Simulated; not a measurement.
**LaSb3: what a guessed cell relaxes into**

The task: take a trial cell of LaSb3 to zero force and stress.

Program: an electronic-structure code. Level of theory: DFT PBE, scalar-relativistic, plane waves, PAW. These are calculated values, not measurements.

**1. Starting point**

Symmetry: P6_3/mcm, No. 193, hexagonal system. Conventional cell: a = 6.704 Å, b = 6.704 Å, c = 6.140 Å, α = 90.00°, β = 90.00°, γ = 120.00°. La (site symmetry -3m) has 6 Sb at 2.67 Å as nearest neighbours. Sb (site symmetry m2m) has 2 La at 2.67 Å as nearest neighbours.

Structure file:

```
CELL_PARAMETERS angstrom
6.70425 0.00000 0.00000
-3.35212 5.80605 0.00000
0.00000 0.00000 6.14017
ATOMIC_POSITIONS crystal
La 0.00000 0.00000 0.00000
La 0.00000 0.00000 0.50000
Sb 0.32500 0.00000 0.25000
Sb 0.32500 0.32500 0.75000
Sb 0.00000 0.32500 0.25000
Sb 0.67500 0.00000 0.75000
Sb 0.67500 0.67500 0.25000
Sb 0.00000 0.67500 0.75000
```

The cell is invented: species swapped into a database cell of ZrI3 (P6_3/mcm, No. 193), with La on the Zr sites and Sb on the I sites. Its size is a rough estimate.

**2. The guess as it stands, on a coarse mesh**

input.yaml reads:

```yaml
crystal:
  lattice:
    - [6.70424881, 0.0, 0.0]
    - [-3.35212441, 5.80604979, 0.0]
    - [0.0, 0.0, 6.14016708]
  atoms:
    - { symbol: La, position: [0.0, 0.0, 0.0] }
    - { symbol: La, position: [0.0, 0.0, 0.5] }
    - { symbol: Sb, position: [0.32499999, 0.0, 0.25] }
    - { symbol: Sb, position: [0.32499999, 0.32499999, 0.75] }
    - { symbol: Sb, position: [0.0, 0.32499999, 0.25] }
    - { symbol: Sb, position: [0.67500001, 0.0, 0.75] }
    - { symbol: Sb, position: [0.67500001, 0.67500001, 0.25] }
    - { symbol: Sb, position: [0.0, 0.67500001, 0.75] }
basis:
  ecutwfc: 420
kpoints:
  mp_grid: { grid: [3, 3, 4] }
hamiltonian:
  xc: pbe
scf:
  occupations: { method: gaussian, width: 0.1 }
  lower_state_search: "off"
output:
  forces: true
  stress: true
  eigenvalues: true
```

The run is started by

```bash
dft run input.yaml --threads 1 --pin off --max-ram 2560MiB --backend cpu --events-out ev --progress --plain --runs-dir out
```

Output (excerpt; [...] marks lines left out):

```text
Warning: RAYON_NUM_THREADS=1 ignored (pool sized by the plan → 1); use --threads N
[...]
Pseudopotentials: kind: paw
Pseudopotential: La, paw, valence charge 11, recommended cutoff 420 eV (normal), La.paw
Pseudopotential: Sb, paw, valence charge 15, recommended cutoff 420 eV (normal), Sb.paw
Functional definition: PBE
[...]
Crystal: 8 atoms, lattice volume = 239.007 Å³
Basis set: ecut = 420 eV, 4677 PW (Γ), exchange–correlation on 90×90×90 points (8 copies of the dense FFT grid, shifted against one another)
Bands: 68, of which v1, the nominal top of the filled ones, is band 56 counted from 1 (55 counted from 0)
Symmetry: 24 space group operations
Space group: P63/mcm (ITA 193), of the structure as read, at distance tolerance 6.2e-5 Å
[...]
Entropy (-TS):   -0.021618 eV (-2.702 meV/atom)
Fermi energy:    10.244494 eV
[...]
--- Forces (eV/Å), atoms counted from 1 ---
  atom   1  La     0.00000000     0.00000000     0.00000000
  atom   2  La     0.00000000     0.00000000    -0.00000000
  atom   3  Sb     6.19619036     0.00000000     0.00000000
  atom   4  Sb     3.09809518     5.36605826     0.00000000
  atom   5  Sb    -3.09809518     5.36605826     0.00000000
  atom   6  Sb    -6.19619036    -0.00000000     0.00000000
  atom   7  Sb    -3.09809518    -5.36605826     0.00000000
  atom   8  Sb     3.09809518    -5.36605826     0.00000000
[...]
--- Stress (GPa, compression-positive) ---
       22.212105      -0.000000       0.000000
       -0.000000      22.212105       0.000000
        0.000000       0.000000      28.567241
  P = ⅓ Tr σ = 24.3305 GPa (243.305 kbar)
--- Band table (eV; the first three rows and the last of 9) ---
[...]
```

Run time: 5.9 s. Hardware: 1 thread of Intel Xeon 6975P-C (Granite Rapids), shared host; peak memory 0.56 GiB.

Read-out: pressure 24.3 GPa, largest force 6.20 eV/Å, gap on this mesh none (metal). A guess like this is first relaxed loosely on the coarse mesh.

(Part 1 of 4 ends here.)
